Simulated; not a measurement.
# Sn: a trial structure relaxed

Aim: relax Sn from this start, Si type (Ia-3, No. 206), and see where it ends.

Method: DFT PBE, scalar-relativistic, plane waves, PAW.

## (1) The structure to begin with

The structure is cubic, space group Ia-3 (No. 206). Conventional cell: a = 8.558 Å, b = 8.558 Å, c = 8.558 Å, α = 90.00°, β = 90.00°, γ = 90.00°. Around Sn (site symmetry 3) lie 4 Sn at 3.05 to 3.07 Å.

Coordinates:

```
Sn
1.0
    -4.27898    4.27898    4.27898
     4.27898   -4.27898    4.27898
     4.27898    4.27898   -4.27898
Sn
8
Direct
  0.20600 0.20600 0.20600
  0.50000 0.00000 0.29400
  0.29400 0.50000 0.00000
  0.00000 0.29400 0.50000
  0.79400 0.79400 0.79400
  0.50000 0.00000 0.70600
  0.70600 0.50000 0.00000
  0.00000 0.70600 0.50000
```

## (2) Probe: one point at the start

input.yaml reads:

```yaml
crystal:
  lattice:
    - [-4.2789820666, 4.2789820666, 4.2789820666]
    - [4.2789820666, -4.2789820666, 4.2789820666]
    - [4.2789820666, 4.2789820666, -4.2789820666]
  atoms:
    - { symbol: Sn, position: [0.206, 0.206, 0.206] }
    - { symbol: Sn, position: [0.5, 0.0, 0.294] }
    - { symbol: Sn, position: [0.294, 0.5, 0.0] }
    - { symbol: Sn, position: [0.0, 0.294, 0.5] }
    - { symbol: Sn, position: [0.794, 0.794, 0.794] }
    - { symbol: Sn, position: [0.5, 0.0, 0.706] }
    - { symbol: Sn, position: [0.706, 0.5, 0.0] }
    - { symbol: Sn, position: [0.0, 0.706, 0.5] }
basis:
  ecutwfc: 420
kpoints:
  mp_grid: { grid: [4, 4, 4] }
hamiltonian:
  xc: pbe
scf:
  occupations: { method: gaussian, width: 0.1 }
  lower_state_search: "off"
output:
  forces: true
  stress: true
  eigenvalues: true
```

Output, cut to the lines that bear on the results:

```text
Warning: RAYON_NUM_THREADS=1 ignored (pool sized by the plan → 1); use --threads N
[...]
Pseudopotentials: kind: paw
Pseudopotential: Sn, paw, valence charge 14, recommended cutoff 420 eV (normal), Sn.paw
Functional definition: PBE
[...]
Crystal: 8 atoms, lattice volume = 313.387 Å³
Basis set: ecut = 420 eV, 6099 PW (Γ), exchange–correlation on 100×100×100 points (8 copies of the dense FFT grid, shifted against one another)
Bands: 68, of which v1, the nominal top of the filled ones, is band 56 counted from 1 (55 counted from 0)
Symmetry: 24 space group operations
Space group: Ia-3 (ITA 206), of the structure as read, at distance tolerance 6.8e-5 Å
k-points: 8 of 64
[...]
SCF iter   1: F=—  HF=-48192.302438 eV  |F-HF|=—  |Δ(HF+E_count)|=         —  Δρ=1.62e-3  dr2=1.00e-2  ethr=1.77e-3  ⟨swp⟩=6.1  Hψ=2078  notcnv=0
[...]
SCF iter   7: F=-48192.296235 eV  HF=-48192.296235 eV  |F-HF|=5.38e-10  |Δ(HF+E_count)|=   8.55e-8  Δρ=6.35e-7  dr2=1.27e-9  ethr=8.93e-11  ⟨swp⟩=9.2  Hψ=1979  notcnv=0
[...]
SCF converged after 7 iterations
Free energy (F): -48192.296235 eV
[...]
E sigma→0 (E₀):  -48192.289864 eV
Entropy (-TS):   -0.012742 eV (-1.593 meV/atom)
Fermi energy:    6.095436 eV
[...]
--- Forces (eV/Å), atoms counted from 1 ---
  atom   1  Sn    -0.15465182    -0.15465182    -0.15465182
  atom   2  Sn     0.15465182     0.15465182    -0.15465182
  atom   3  Sn    -0.15465182     0.15465182     0.15465182
  atom   4  Sn     0.15465182    -0.15465182     0.15465182
  atom   5  Sn     0.15465182     0.15465182     0.15465182
  atom   6  Sn    -0.15465182    -0.15465182     0.15465182
  atom   7  Sn     0.15465182    -0.15465182    -0.15465182
  atom   8  Sn    -0.15465182     0.15465182    -0.15465182
[...]
--- Stress (GPa, compression-positive) ---
       -4.258695       0.000000       0.000000
        0.000000      -4.258695       0.000000
       -0.000000       0.000000      -4.258695
  P = ⅓ Tr σ = -4.2587 GPa (-42.587 kbar)
--- Band table (eV; the first three rows and the last of 8) ---
[...]
```

Run time: 9.8 s. Hardware: 1 thread of an Arm CPU, shared host; peak memory 0.53 GiB.

From the probe: pressure -4.3 GPa, largest force 0.27 eV/Å, gap on this mesh none (metal). With stress or forces this large, a rough relaxation on a coarse mesh goes ahead of the careful one.

## (3) Coarse relaxation

input.yaml, as its differences from that of step 2:

```diff
@@ -27 +27,6 @@
   eigenvalues: true
+relax:
+  adjacent_minimum: "off"
+  f_tol: 0.04
+  max_steps: 70
+  cell: { stress_tol: 0.4 }
```

Output:

```text
Warning: RAYON_NUM_THREADS=1 ignored (pool sized by the plan → 1); use --threads N
Engine: dft, aarch64-unknown-linux-gnu
[... 3 set-up lines as earlier in the session ...]
  parameter kappa = 0.804
  parameter beta = 0.06672455060314922
  exchange = pbe_x(kappa = kappa, mu = beta*pi^2/3)
  correlation = pbe_c(beta = beta)
Crystal: 8 atoms, lattice volume = 313.387 Å³
Basis set: ecut = 420 eV, 6099 PW (Γ), exchange–correlation on 100×100×100 points (8 copies of the dense FFT grid, shifted against one another)
Bands: 68, of which v1, the nominal top of the filled ones, is band 56 counted from 1 (55 counted from 0)
[... 2 set-up lines as earlier in the session ...]
k-points: 8 of 64
Non-local potential: Sn, projectors of the file, l = 0: 2, l = 1: 2, l = 2: 2, l = 3: 2
PAW form: soft (Blöchl's): semilocal exchange-correlation on the pseudo side does not see the compensation charge
PAW one-centre angular grid: Sn, 590 points (default); XC on 64 Gauss nodes
Initial density: superposition of atomic densities (neutral atoms: chi_scale 0, normalization atom), corrected by the library's trained network
Initial wavefunctions: pseudopotential atomic-orbital guess
Functional: x = pbe(κ = 0.804, μ = 0.2195149727645171), c = pbe(β = 0.06672455060314922)
SCF iter   1: F=—  HF=-48192.302438 eV  |F-HF|=—  |Δ(HF+E_count)|=         —  Δρ=1.62e-3  dr2=1.00e-2  ethr=1.77e-3  ⟨swp⟩=6.1  Hψ=2078  notcnv=0
preconditioner: auto → Resta (q_TF=auto, 2.298 Å⁻¹)  ε∞=2.4  [insulator: Δε(μ)=0.215 eV  Ē_g=18.763 eV  σ=0.100 eV  W_gap=0.72  n_scr=54 (ndim 8)  ℏωp=22.2 eV  f_vac=0.000  D(μ)=2.57/eV (n_scr^D=12)  ε∞_Penn≈2.4]
SCF iter   2: F=—  HF=-48192.296024 eV  |F-HF|=—  |Δ(HF+E_count)|=   6.41e-3  Δρ=7.73e-4  dr2=2.40e-3  ethr=8.96e-6  ⟨swp⟩=2.0  Hψ=1073  notcnv=0  defer=1
SCF iter   3: F=—  HF=-48192.296192 eV  |F-HF|=—  |Δ(HF+E_count)|=   1.68e-4  Δρ=3.35e-4  dr2=3.06e-4  ethr=2.14e-6  ⟨swp⟩=2.0  Hψ=945  notcnv=0  defer=1
SCF iter   4: F=—  HF=-48192.296246 eV  |F-HF|=—  |Δ(HF+E_count)|=   5.43e-5  Δρ=1.20e-4  dr2=4.24e-5  ethr=2.73e-7  ⟨swp⟩=3.0  Hψ=945  notcnv=0  defer=1
SCF iter   5: F=—  HF=-48192.296234 eV  |F-HF|=—  |Δ(HF+E_count)|=   1.22e-5  Δρ=1.78e-5  dr2=1.28e-6  ethr=3.78e-8  ⟨swp⟩=2.0  Hψ=945  notcnv=0  defer=1
SCF iter   6: F=—  HF=-48192.296236 eV  |F-HF|=—  |Δ(HF+E_count)|=   1.34e-6  Δρ=9.63e-6  dr2=1.96e-7  ethr=1.14e-9  ⟨swp⟩=3.0  Hψ=979  notcnv=0  defer=1
SCF iter   7: F=-48192.296235 eV  HF=-48192.296235 eV  |F-HF|=5.82e-10  |Δ(HF+E_count)|=   8.78e-8  Δρ=6.22e-7  dr2=1.20e-9  ethr=8.93e-11  ⟨swp⟩=10.6  Hψ=2243  notcnv=0
SCF 1 converged in 7 iterations: F = -48192.296235 eV  dr2 = 1.20e-9
relax step   1: F+E_penalty+E_count = -48192.29623544 eV  Δ(F+E_penalty+E_count) = +0.000e0 eV  max|allowed force component| = 1.547e-1 eV/Å  Δτ_max = 0.0000 Å  P = -4.259 GPa  Ω = 313.387 Å³  (7 SCF iters, dr2 threshold 1.00e-7 eV, accepted)
Crystal: 8 atoms, lattice volume = 269.754 Å³
Basis set: ecut = 420 eV, 5281 PW (Γ), exchange–correlation on 100×100×100 points (8 copies of the dense FFT grid, shifted against one another)
Initial density: handed on by an earlier stage of this run
Initial wavefunctions: those handed on with the density
iter 1 solved again at ethr=4.30e-5 eV; its pass at ethr=3.10e-3 eV (dr2=4.82e-2 eV) is discarded
SCF iter   1: F=—  HF=-48193.025971 eV  |F-HF|=—  |Δ(HF+E_count)|=         —  Δρ=4.08e-3  dr2=4.78e-2  ethr=4.30e-5  ⟨swp⟩=1.2  Hψ=3224  notcnv=0
preconditioner: auto → Resta (q_TF=auto, 2.356 Å⁻¹)  ε∞=2.6  [insulator: Δε(μ)=0.448 eV  Ē_g=19.189 eV  σ=0.100 eV  W_gap=0.81  n_scr=54 (ndim 8)  ℏωp=23.9 eV  f_vac=0.000  D(μ)=2.75/eV (n_scr^D=12)  ε∞_Penn≈2.6]
SCF iter   2: F=—  HF=-48193.023754 eV  |F-HF|=—  |Δ(HF+E_count)|=   2.22e-3  Δρ=2.33e-3  dr2=1.42e-2  ethr=4.27e-5  ⟨swp⟩=1.6  Hψ=825  notcnv=0
SCF iter   3: F=—  HF=-48193.025341 eV  |F-HF|=—  |Δ(HF+E_count)|=   1.59e-3  Δρ=4.26e-4  dr2=7.01e-4  ethr=1.27e-5  ⟨swp⟩=1.2  Hψ=575  notcnv=0
SCF iter   4: F=—  HF=-48193.025455 eV  |F-HF|=—  |Δ(HF+E_count)|=   1.14e-4  Δρ=1.02e-4  dr2=3.29e-5  ethr=6.26e-7  ⟨swp⟩=2.0  Hψ=991  notcnv=0
SCF iter   5: F=—  HF=-48193.025494 eV  |F-HF|=—  |Δ(HF+E_count)|=   3.99e-5  Δρ=2.19e-5  dr2=1.82e-6  ethr=2.94e-8  ⟨swp⟩=3.0  Hψ=991  notcnv=0
SCF iter   6: F=-48193.025496 eV  HF=-48193.025495 eV  |F-HF|=2.78e-8  |Δ(HF+E_count)|=   9.86e-7  Δρ=5.92e-6  dr2=6.51e-8  ethr=7.14e-10  ⟨swp⟩=8.0  Hψ=2234  notcnv=0
SCF 2 converged in 6 iterations: F = -48193.025496 eV  dr2 = 6.51e-8
relax step   2: F+E_penalty+E_count = -48193.02549551 eV  Δ(F+E_penalty+E_count) = -7.293e-1 eV  max|allowed force component| = 5.075e-2 eV/Å  Δτ_max = 0.0192 Å  P = -0.279 GPa  Ω = 269.754 Å³  energy of the carried Pulay correction = +5.195e-3 eV  (6 SCF iters, dr2 threshold 8.00e-7 eV, accepted)
Crystal: 8 atoms, lattice volume = 265.685 Å³
Basis set: ecut = 420 eV, 5233 PW (Γ), exchange–correlation on 100×100×100 points (8 copies of the dense FFT grid, shifted against one another)
iter 1 solved again at ethr=7.16e-7 eV; its pass at ethr=3.10e-3 eV (dr2=8.02e-4 eV) is discarded
SCF iter   1: F=—  HF=-48193.033148 eV  |F-HF|=—  |Δ(HF+E_count)|=         —  Δρ=7.85e-4  dr2=7.91e-4  ethr=7.16e-7  ⟨swp⟩=2.4  Hψ=2787  notcnv=0
preconditioner: auto → Resta (q_TF=auto, 2.362 Å⁻¹)  ε∞=2.6  [insulator: Δε(μ)=0.390 eV  Ē_g=19.222 eV  σ=0.100 eV  W_gap=0.77  n_scr=54 (ndim 8)  ℏωp=24.1 eV  f_vac=0.000  D(μ)=2.65/eV (n_scr^D=12)  ε∞_Penn≈2.6]
SCF iter   2: F=—  HF=-48193.033077 eV  |F-HF|=—  |Δ(HF+E_count)|=   7.16e-5  Δρ=3.99e-4  dr2=2.13e-4  ethr=7.06e-7  ⟨swp⟩=2.0  Hψ=988  notcnv=0
SCF iter   3: F=—  HF=-48193.033104 eV  |F-HF|=—  |Δ(HF+E_count)|=   2.72e-5  Δρ=6.70e-5  dr2=9.22e-6  ethr=1.90e-7  ⟨swp⟩=2.0  Hψ=613  notcnv=0
SCF iter   4: F=—  HF=-48193.033080 eV  |F-HF|=—  |Δ(HF+E_count)|=   2.42e-5  Δρ=1.27e-5  dr2=3.99e-7  ethr=8.23e-9  ⟨swp⟩=2.0  Hψ=990  notcnv=0
SCF iter   5: F=-48193.033080 eV  HF=-48193.033080 eV  |F-HF|=9.20e-9  |Δ(HF+E_count)|=   2.95e-7  Δρ=1.68e-6  dr2=8.07e-9  ethr=1.44e-10  ⟨swp⟩=7.5  Hψ=2182  notcnv=0
SCF 3 converged in 5 iterations: F = -48193.033080 eV  dr2 = 8.07e-9
relax step   3: F+E_penalty+E_count = -48193.03307987 eV  Δ(F+E_penalty+E_count) = -7.584e-3 eV  max|allowed force component| = 1.087e-2 eV/Å  Δτ_max = 0.0190 Å  P = +0.115 GPa  Ω = 265.685 Å³  energy of the carried Pulay correction = +5.720e-3 eV  (5 SCF iters, dr2 threshold 1.61e-7 eV, accepted)
Basis set: ecut = 420 eV, 5233 PW (Γ), exchange–correlation on 96×96×96 points (8 copies of the dense FFT grid, shifted against one another)
Initial wavefunctions: pseudopotential atomic-orbital guess (no wavefunctions were taken with the density)
iter 1 solved again at ethr=2.37e-7 eV; its pass at ethr=3.10e-3 eV (dr2=2.65e-4 eV) is discarded
SCF iter   1: F=—  HF=-48193.028162 eV  |F-HF|=—  |Δ(HF+E_count)|=         —  Δρ=1.24e-4  dr2=6.17e-6  ethr=2.37e-7  ⟨swp⟩=3.8  Hψ=3664  notcnv=0
preconditioner: auto → Resta (q_TF=auto, 2.362 Å⁻¹)  ε∞=2.6  [insulator: Δε(μ)=0.391 eV  Ē_g=19.225 eV  σ=0.100 eV  W_gap=0.77  n_scr=54 (ndim 8)  ℏωp=24.1 eV  f_vac=0.000  D(μ)=2.65/eV (n_scr^D=12)  ε∞_Penn≈2.6]
SCF iter   2: F=—  HF=-48193.028124 eV  |F-HF|=—  |Δ(HF+E_count)|=   3.78e-5  Δρ=6.05e-5  dr2=1.49e-6  ethr=5.51e-9  ⟨swp⟩=2.0  Hψ=991  notcnv=0
SCF iter   3: F=—  HF=-48193.028129 eV  |F-HF|=—  |Δ(HF+E_count)|=   4.26e-6  Δρ=1.33e-5  dr2=9.21e-8  ethr=1.33e-9  ⟨swp⟩=3.0  Hψ=991  notcnv=0
SCF iter   4: F=-48193.028129 eV  HF=-48193.028129 eV  |F-HF|=2.76e-10  |Δ(HF+E_count)|=   2.39e-7  Δρ=8.56e-7  dr2=1.24e-9  ethr=4.57e-12  ⟨swp⟩=6.1  Hψ=2234  notcnv=0
SCF 4 converged in 4 iterations: F = -48193.028129 eV  dr2 = 1.24e-9
relax step   4: F+E_penalty+E_count = -48193.02812895 eV  Δ(F+E_penalty+E_count) = +4.951e-3 eV  max|allowed force component| = 1.075e-2 eV/Å  Δτ_max = 0.0000 Å  P = +0.107 GPa  Ω = 265.685 Å³  stress off target by 1.07e-1 GPa  SCF on the basis re-selected at this cell (its energy is not comparable with the rows above)  (4 SCF iters)
basis re-selected at this cell: Δ(F+E_penalty+E_count) = +4.951e-3 eV, ΔP = -0.007 GPa vs the last step (what re-selecting the basis moved, of the pressure what is left beyond the Pulay correction that the steps carried, after the strain that the cell walked since its last selection, with what the two solves' SCF thresholds leave and, on support functions, any second-order correction that the steps lacked; it is no measure of the basis error at this ecutwfc). The dense FFT grid was sized anew with the basis: this SCF ran on 48×48×48 points, the steps before it on 50×50×50, so part of this shift can come from that change (see relax.cell in the input reference). This SCF's stress stands 1.07e-1 GPa from its target on what of the cell is left free (relax.cell.stress_tol is 4.00e-1 GPa) and its largest allowed force component is 1.07e-2 eV/Å (relax.f_tol is 4.00e-2 eV/Å): within both
SCF converged after 4 iterations
Free energy (F): -48193.028129 eV
Harris-Foulkes:  -48193.028129 eV  (|F-HF|=2.76e-10)
Internal energy: -48193.014870 eV  (E = F + TS)
E sigma→0 (E₀):  -48193.021499 eV
Entropy (-TS):   -0.013259 eV (-1.657 meV/atom)
Fermi energy:    7.945911 eV
--- Per-component energies (eV) ---
  E_band       = -952.361172
  E_kinetic    = 1490.750349
  E_local      = -8536.136044  (includes V_loc(G=0)·N_el)
  E_nonlocal   = -257.481051
  E_hartree    = 4982.825652
  E_xc         = -3055.028164
  E_vxc        = -761.769803  (∫ρ·V_xc dr)
  E_paw        = -33097.214757  (= ΣΔE_a)
  E_vpaw       = -2853.375215  (= ΣTr[D̂ρ^β])
  E_aug_tail   = -0.000003  (compensation charges beyond the density's cutoff)
  E_ewald      = -9720.730851
  E_smearing   = -0.013259  (= −TS)
  E_closure    = 0.000000  (closes the sum)
  Σ components = -48193.028129   (vs F -48193.028129, Δ=0.00e0)
--- Forces (eV/Å), atoms counted from 1 ---
  atom   1  Sn    -0.01074739    -0.01074739    -0.01074739
  atom   2  Sn     0.01074739     0.01074739    -0.01074739
  atom   3  Sn    -0.01074739     0.01074739     0.01074739
  atom   4  Sn     0.01074739    -0.01074739     0.01074739
  atom   5  Sn     0.01074739     0.01074739     0.01074739
  atom   6  Sn    -0.01074739    -0.01074739     0.01074739
  atom   7  Sn     0.01074739    -0.01074739    -0.01074739
  atom   8  Sn    -0.01074739     0.01074739    -0.01074739
  max |Σ_I F_I| component: 5.20e-18 eV/Å
--- Stress (GPa, compression-positive) ---
        0.107373       0.000000       0.000000
        0.000000       0.107373      -0.000000
        0.000000      -0.000000       0.107373
  P = ⅓ Tr σ = 0.1074 GPa (1.074 kbar)
--- Band table (eV; the first three rows and the last of 8) ---
  k-point 0: bands = ["-13.5626", "-13.5534", "-13.5534", "-13.5534", "-13.5464", "-13.5464", "-13.5429", "-13.5429", "-13.4840", "-13.4840", "-13.4840", "-13.4036", "-13.4036", "-13.4036", "-13.3662", "-13.3662", "-13.3662", "-13.3452", "-13.3452", "-13.3306", "-13.3306", "-13.3306", "-13.3018", "-13.2969", "-13.2969", "-13.2969", "-13.2616", "-13.2616", "-13.2465", "-13.2465", "-13.2465", "-13.2177", "-13.2177", "-13.2177", "-13.2042", "-13.2042", "-13.2042", "-13.1268", "-13.1268", "-13.1268", "-2.2722", "0.2390", "0.8632", "0.8632", "0.8632", "2.3174", "2.3174", "2.3174", "4.7604", "4.7604", "5.4831", "5.4831", "5.4831", "7.0450", "7.0450", "7.5217", "9.3175", "9.3175", "9.3175", "11.0885", "11.0885", "11.0885", "11.8017", "11.8017", "11.8017", "13.4081", "13.4081", "13.4081"]
  k-point 1: bands = ["-13.5643", "-13.5637", "-13.5532", "-13.5492", "-13.5395", "-13.5362", "-13.5339", "-13.5241", "-13.4879", "-13.4802", "-13.4654", "-13.4211", "-13.4158", "-13.4121", "-13.3962", "-13.3740", "-13.3570", "-13.3522", "-13.3499", "-13.3438", "-13.3376", "-13.3240", "-13.3220", "-13.2919", "-13.2831", "-13.2825", "-13.2672", "-13.2641", "-13.2554", "-13.2541", "-13.2447", "-13.2140", "-13.2039", "-13.2019", "-13.1997", "-13.1944", "-13.1890", "-13.1343", "-13.1323", "-13.1302", "-2.0073", "-0.1796", "0.2721", "0.4775", "1.1575", "2.0484", "2.7672", "2.9764", "4.6236", "5.2006", "5.8115", "6.2207", "6.2654", "6.5106", "6.5561", "7.4093", "8.6111", "9.2224", "10.1972", "10.2141", "10.5566", "10.5783", "11.1365", "11.3235", "12.2889", "12.3986", "12.4653", "13.2397"]
  k-point 2: bands = ["-13.5667", "-13.5667", "-13.5474", "-13.5474", "-13.5278", "-13.5278", "-13.5161", "-13.5161", "-13.4897", "-13.4897", "-13.4389", "-13.4389", "-13.4204", "-13.4204", "-13.3997", "-13.3997", "-13.3741", "-13.3741", "-13.3550", "-13.3550", "-13.3160", "-13.3160", "-13.3026", "-13.3026", "-13.2967", "-13.2967", "-13.2684", "-13.2684", "-13.2521", "-13.2521", "-13.2256", "-13.2256", "-13.1975", "-13.1975", "-13.1854", "-13.1854", "-13.1562", "-13.1562", "-13.1367", "-13.1367", "-1.2414", "-1.2414", "0.1512", "0.1512", "1.5942", "1.5942", "3.3199", "3.3199", "5.0315", "5.0315", "6.1905", "6.1905", "6.6861", "6.6861", "7.2859", "7.2859", "8.3762", "8.3762", "9.5466", "9.5466", "10.0262", "10.0262", "11.3324", "11.3324", "11.7919", "11.7919", "13.0454", "13.0454"]
  k-point 7: bands = ["-13.5693", "-13.5693", "-13.5693", "-13.5114", "-13.5114", "-13.5114", "-13.5040", "-13.5040", "-13.5040", "-13.4394", "-13.4394", "-13.4394", "-13.4200", "-13.4100", "-13.4100", "-13.4000", "-13.4000", "-13.4000", "-13.3553", "-13.3553", "-13.3553", "-13.3251", "-13.3251", "-13.3183", "-13.3183", "-13.3183", "-13.2742", "-13.2742", "-13.2742", "-13.2175", "-13.2175", "-13.2175", "-13.1689", "-13.1689", "-13.1631", "-13.1631", "-13.1593", "-13.1593", "-13.1593", "-13.1463", "-0.6895", "-0.6895", "-0.6895", "0.5246", "0.5246", "0.5246", "3.1195", "5.4586", "5.4586", "5.4586", "6.1219", "6.2613", "6.2613", "6.2613", "8.5031", "8.5031", "8.5031", "8.8600", "9.8397", "10.3026", "10.3026", "10.3026", "10.8021", "10.8021", "10.8021", "11.3467", "11.3467", "11.3467"]
--- Relaxed structure (3 steps of the walk, 3 accepted, 1 SCFs on fresh bases) ---
  F+E_penalty+E_count = -48193.02812895 eV   max|allowed force component| = 1.075e-2 eV/Å   (the final SCF, on the basis selected at the relaxed cell)
  cell:  # Å, volume = 265.6847 Å³
    - [-4.049818125005517, 4.049818125005517, 4.049818125005517]
    - [4.049818125005517, -4.049818125005517, 4.049818125005517]
    - [4.049818125005517, 4.049818125005517, -4.049818125005517]
  atoms:
    - { symbol: Sn, position: [0.20597677999553393, 0.20597677999553393, 0.20597677999553393] }
    - { symbol: Sn, position: [0.5, 0.0, 0.2940232200044661] }
    - { symbol: Sn, position: [0.2940232200044661, 0.5, 0.0] }
    - { symbol: Sn, position: [0.0, 0.2940232200044661, 0.5] }
    - { symbol: Sn, position: [0.7940232200044661, 0.7940232200044661, 0.7940232200044661] }
    - { symbol: Sn, position: [0.5, 0.0, 0.7059767799955339] }
    - { symbol: Sn, position: [0.7059767799955339, 0.5, 0.0] }
    - { symbol: Sn, position: [0.0, 0.7059767799955339, 0.5] }
```

It took 44 s on 1 thread of an Arm CPU, shared host; peak memory 0.55 GiB.

Relaxation path:

```csv
step,E - E(step 1) (eV/cell),largest force component (eV/Å),pressure (GPa),volume (Å³)
1,0.0000,0.1547,-4.26,313.39
2,-0.7293,0.0507,-0.28,269.75
3,-0.7368,0.0109,0.11,265.68
4,-0.7319,0.0107,0.11,265.68
```

Step 1 is the start. Step 4 repeats the geometry before it on a plane-wave basis chosen anew for that cell, so its energy need not be comparable with the rows above.

Lengths and angles in the start's conventional setting:

|  | before | after | change |
| --- | --- | --- | --- |
| a (Å) | 8.558 | 8.100 | -5.4 % |
| b (Å) | 8.558 | 8.100 | -5.4 % |
| c (Å) | 8.558 | 8.100 | -5.4 % |
| volume (Å³/atom) | 39.17 | 33.21 | -15.2 % |
| shortest distance (Å) | 3.054 | 2.890 | -5.4 % |
| space group (0.01 Å) | Ia-3 | Ia-3 | same |

Forces and stress were held to the start's 24 operations: a distortion of lower symmetry was not tested.

(Continued in part 2 of 2.)
